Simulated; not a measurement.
# Si12Cl: the cost of one run

Program: an electronic-structure code. Level of theory: DFT PBE+D3(BJ), scalar-relativistic, plane waves, PAW. These are calculated values, not measurements.

## 1. The structure to begin with

The structure is triclinic, space group P1 (No. 1). Conventional cell: a = 5.421 Å, b = 7.667 Å, c = 20.788 Å, α = 90.00°, β = 90.00°, γ = 90.00°. Si (site symmetry 1) has 3 Si at 2.32 to 2.35 Å as nearest neighbours. Si (site symmetry 1) is surrounded by 4 Si at 2.31 to 2.32 Å. Only part of the 13 independent sites is listed.

As a file:

```cif
data_structure
_symmetry_space_group_name_H-M 'P1'
_symmetry_Int_Tables_number 1
_cell_length_a 5.4212
_cell_length_b 7.6667
_cell_length_c 20.7878
_cell_angle_alpha 90.000
_cell_angle_beta 90.000
_cell_angle_gamma 90.000
_cell_volume 863.99
loop_
_atom_site_label
_atom_site_type_symbol
_atom_site_symmetry_multiplicity
_atom_site_Wyckoff_symbol
_atom_site_fract_x
_atom_site_fract_y
_atom_site_fract_z
_atom_site_occupancy
Si1 Si 1 a 0.00000 0.75000 0.80758 1
Si2 Si 1 a 0.00000 0.25000 0.80758 1
Si3 Si 1 a 0.75000 0.00000 0.80758 1
Si4 Si 1 a 0.75000 0.50000 0.80758 1
Si5 Si 1 a 0.49612 0.00000 0.71780 1
Si6 Si 1 a 0.49612 0.50000 0.71780 1
Si7 Si 1 a 0.25388 0.75000 0.71780 1
Si8 Si 1 a 0.25388 0.25000 0.71780 1
Si9 Si 1 a 0.99140 0.75000 0.63018 1
Si10 Si 1 a 0.99140 0.25000 0.63018 1
Si11 Si 1 a 0.75860 0.00000 0.63018 1
Si12 Si 1 a 0.75860 0.50000 0.63018 1
Cl1 Cl 1 a 0.99140 0.58333 0.52435 1
```

This is the geometry of the first run shown, built on a cell relaxed beforehand with the same method.

## 2. The scan

Atoms count from 1 in the order of the input.

Cl is moved over the surface cell at a fixed height above a rigid substrate; the origin of the map has the adsorbate above Si9; the height is held at 2.20 Å.

The axes are (1) position of Cl13 along the first surface vector, from above Si9: 6 values from 0.000 to 0.833, periodic; (2) position of Cl13 along the second surface vector, from above Si9: 6 values from 0.000 to 0.833, periodic.

Nothing else is relaxed. Points are written as (first, second).

The two vectors of the plane (Å): (3.833, 0.000, 0.000); (0.000, 5.421, 0.000).

## 3. Point (2/6, 0/6) of the map's two axes

A dipole layer in the vacuum cancels the field that periodic copies would set up if the slab's two faces differ.

File input.yaml:

```yaml
crystal:
  lattice:
    - [7.6666885535, 0.0, 0.0]
    - [0.0, 5.4211674654, 0.0]
    - [0.0, 0.0, 20.7877550826]
  atoms:
    - { symbol: Si, position: [0.25, 0.0, 0.1924209701] }
    - { symbol: Si, position: [0.75, 0.0, 0.1924209701] }
    - { symbol: Si, position: [0.0, 0.25, 0.1924209701] }
    - { symbol: Si, position: [0.5, 0.25, 0.1924209701] }
    - { symbol: Si, position: [0.0, 0.5038841154, 0.2822006338] }
    - { symbol: Si, position: [0.5, 0.5038841154, 0.2822006338] }
    - { symbol: Si, position: [0.25, 0.7461158846, 0.2822006338] }
    - { symbol: Si, position: [0.75, 0.7461158846, 0.2822006338] }
    - { symbol: Si, position: [0.25, 0.0086034078, 0.3698213228] }
    - { symbol: Si, position: [0.75, 0.0086034078, 0.3698213228] }
    - { symbol: Si, position: [0.0, 0.2413965922, 0.3698213228] }
    - { symbol: Si, position: [0.5, 0.2413965922, 0.3698213228] }
    - { symbol: Cl, position: [0.4166666667, 0.0086034078, 0.4756528564], spin: 1.0 }
basis:
  ecutwfc: 420
kpoints:
  mp_grid: { grid: [4, 5, 1] }
hamiltonian:
  xc: pbe
  pseudopotentials: { kind: paw, paw: { folder: soft_1 } }
  dispersion: d3bj
scf:
  occupations: { method: gaussian, width: 0.05 }
output:
  forces: true
  eigenvalues: true
  populations: true
magnetization:
  spin_polarized: true
efield:
  axis: 3
  dipole_correction: true
  ramp_width: 0.04
```

Command:

```bash
$ dft run input.yaml --threads 2 --pin off --max-ram 6144MiB --backend cpu --events-out ev --progress --plain --runs-dir out
```

Q: Estimate wall time and peak memory on 2 threads of Arm Neoverse V2, shared host.

About 2.4 min, with a peak of 1.3 GiB.
